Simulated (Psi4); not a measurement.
# CHFNSi (SMILES N#C[SiH]F) at UMP2/aug-cc-pVDZ (density fitting with cc-pvqz-jkfit, density fitting for correlation, sweep point 5)

Aim: the vertical ionisation energy of CHFNSi at UMP2/aug-cc-pVDZ (density fitting with cc-pvqz-jkfit, density fitting for correlation, sweep point 5), from 2 runs. 

Program for the calculation: Psi4 1.11.

2 further runs of the same task are left out: 2 set aside as unsound or not needed.

### Step 1. The molecule

The species is CHFNSi (5 atoms), meant as a doublet with charge 0. SMILES: `N#C[SiH]F`. Geometry: relaxed at PBE0-D4/def2-TZVP.

Bond lengths: N1–C2 1.154 Å, C2–Si3 1.837 Å, Si3–F4 1.591 Å, Si3–H5 1.482 Å. Angles: N1–C2–Si3 173.9°, C2–Si3–F4 108.1°, C2–Si3–H5 109.3°, F4–Si3–H5 109.8°.

### Step 2. A single-point energy at UMP2/aug-cc-pVDZ (density fitting with cc-pvqz-jkfit, density fitting for correlation, sweep point 5)

The input, input.dat:

```
memory 1600 MB

molecule mol {
  0 2
  N      1.347400    -1.164000     1.391300
  C      0.713800    -0.590000     0.616200
  Si    -0.146100     0.297600    -0.743500
  F     -1.590300    -0.347100    -0.917700
  H     -0.274900     1.730000    -0.387600
  symmetry c1
}

set basis aug-cc-pVDZ
set reference uhf
set puream true
set scf_type df
set num_frozen_docc 8
set df_basis_scf cc-pvqz-jkfit
set maxiter 150

energy("mp2")
print_variables()
```

On the command line:

```console
$ psi4 -i input.dat -o output.dat -n 1
```

output.dat:

```text
[...]
  Running in c1 symmetry.
[...]
  Nuclear repulsion =  130.764801251187777
[...]
  Multiplicity = 2
[...]
  Nalpha       = 19
  Nbeta        = 18
[...]
    Number of basis functions: 105
[...]
   @DF-UHF iter   1:  -481.16006022165413   -1.12587e+00   4.49641e-03 DIIS/ADIIS
[...]
   @DF-UHF iter  22:  -481.30970760443523   -7.50333e-12   7.35654e-09 DIIS
[...]
   @S^2 Observed:                7.946545008E-01
[...]
    Orbital Energies [Eh]
    ---------------------
    Alpha Occupied:
       1A    -68.900222     2A    -26.336177     3A    -15.620836
       4A    -11.278587     5A     -6.241240     6A     -4.352413
       7A     -4.345400     8A     -4.343838     9A     -1.632883
      10A     -1.254219    11A     -0.847521    12A     -0.736603
      13A     -0.708420    14A     -0.696675    15A     -0.613302
      16A     -0.562116    17A     -0.520308    18A     -0.504103
      19A     -0.393307
    Alpha Virtual:
      20A      0.035004    21A      0.041670    22A      0.051234
      23A      0.055645    24A      0.082813    25A      0.092635
[...]
  @DF-UHF Final Energy:  -481.30970760443523
   => Energetics <=
    Nuclear Repulsion Energy =            130.7648012511877766
    One-Electron Energy =                -924.9818801501785401
    Two-Electron Energy =                 312.9073712945555030
    Total Energy =                       -481.3097076044352320
  UHF NO Occupations:
  HONO-2 :   17  A 1.9949070
  HONO-1 :   18  A 1.9842464
[...]
 Multipole Moments:
 ------------------------------------------------------------------------------------
     Multipole            Electronic (a.u.)      Nuclear  (a.u.)        Total (a.u.)
 ------------------------------------------------------------------------------------
 L = 1.  Multiply by 2.5417464519 to convert [e a0] to [Debye]
 Dipole X            :         -1.4262164            1.2366637           -0.1895527
 Dipole Y            :         -1.0710668            1.9626300            0.8915631
 Dipole Z            :         -1.3371523            0.4841691           -0.8529831
 Magnitude           :                                                    1.2483570
[...]
```

Wall time 3 s (1 thread of Intel Xeon Platinum 8488C (Sapphire Rapids), shared host); peak memory 0.28 GiB.

### Step 3. The singlet cation

The input, chfnsi.dat:

```
memory 1600 mb

molecule {
  1 1
  N      1.347400    -1.164000     1.391300
  C      0.713800    -0.590000     0.616200
  Si    -0.146100     0.297600    -0.743500
  F     -1.590300    -0.347100    -0.917700
  H     -0.274900     1.730000    -0.387600
  units angstrom
  symmetry c1
}

set {
  basis aug-cc-pVDZ
  reference rhf
  puream true
  scf_type df
  num_frozen_docc 8
  df_basis_scf cc-pvqz-jkfit
}

E, wfn = energy('mp2', return_wfn=True)
```

On the command line:

```console
$ psi4 chfnsi.dat chfnsi.out -n 1
```

chfnsi.out:

```text
[...]
  Running in c1 symmetry.
[...]
  Nuclear repulsion =  130.764801251187777
[...]
  Multiplicity = 1
[...]
  Nalpha       = 18
  Nbeta        = 18
[...]
    Number of basis functions: 105
[...]
   @DF-RHF iter   1:  -480.81895757249470   -7.84765e-01   4.48133e-03 DIIS/ADIIS
[...]
   @DF-RHF iter  14:  -480.94935632264469   -3.52429e-12   3.85819e-09 DIIS
[...]
    Orbital Energies [Eh]
    ---------------------
    Doubly Occupied:
       1A    -69.236793     2A    -26.591479     3A    -15.854652
       4A    -11.505945     5A     -6.567300     6A     -4.674578
       7A     -4.672765     8A     -4.671449     9A     -1.874354
      10A     -1.463799    11A     -1.084409    12A     -0.972197
      13A     -0.942415    14A     -0.930518    15A     -0.841265
      16A     -0.783359    17A     -0.713049    18A     -0.709811
[...]
  @DF-RHF Final Energy:  -480.94935632264469
   => Energetics <=
    Nuclear Repulsion Energy =            130.7648012511877766
    One-Electron Energy =                -915.2480422528549298
    Two-Electron Energy =                 303.5338846790224352
    Total Energy =                       -480.9493563226446895
[...]
 Multipole Moments:
 ------------------------------------------------------------------------------------
     Multipole            Electronic (a.u.)      Nuclear  (a.u.)        Total (a.u.)
 ------------------------------------------------------------------------------------
 L = 1.  Multiply by 2.5417464519 to convert [e a0] to [Debye]
 Dipole X            :         -0.8287865            1.2366637            0.4078772
 Dipole Y            :         -0.3857361            1.9626300            1.5768939
 Dipole Z            :         -2.2374890            0.4841691           -1.7533199
 Magnitude           :                                                    2.3931336
[...]
```

Wall time 2.4 s (1 thread of Intel Xeon Platinum 8488C (Sapphire Rapids), shared host); peak memory 0.28 GiB.

### Step 4. Outcome

Level: UMP2/aug-cc-pVDZ (density fitting with cc-pvqz-jkfit, density fitting for correlation, sweep point 5), 8 core orbitals frozen.

| quantity | value |
| --- | --- |
| doublet CHFNSi: total energy | -481.87368 Eh |
| doublet CHFNSi: HOMO energy (Hartree–Fock orbitals) (highest over α and β) | -10.70 eV |
| doublet CHFNSi: LUMO energy (Hartree–Fock orbitals) (lowest over α and β) | -0.01 eV |
| doublet CHFNSi: correlation energy (8 core orbitals frozen) | -564.0 mEh |
| doublet CHFNSi: ⟨S²⟩ of the reference determinant | 0.795 |
| singlet cation: total energy | -481.52204 Eh |
| singlet cation: HOMO energy (Hartree–Fock orbitals) | -19.31 eV |
| singlet cation: LUMO energy (Hartree–Fock orbitals) | -8.85 eV |
| singlet cation: HOMO–LUMO gap (Hartree–Fock orbitals) | 10.46 eV |
| singlet cation: correlation energy (8 core orbitals frozen) | -572.7 mEh |
| vertical ionisation energy (to the singlet cation) | 9.569 eV |

Removing an electron at fixed nuclei costs 9.57 eV (221 kcal/mol). Only the singlet of the ionised species was computed; a triplet could lie lower.
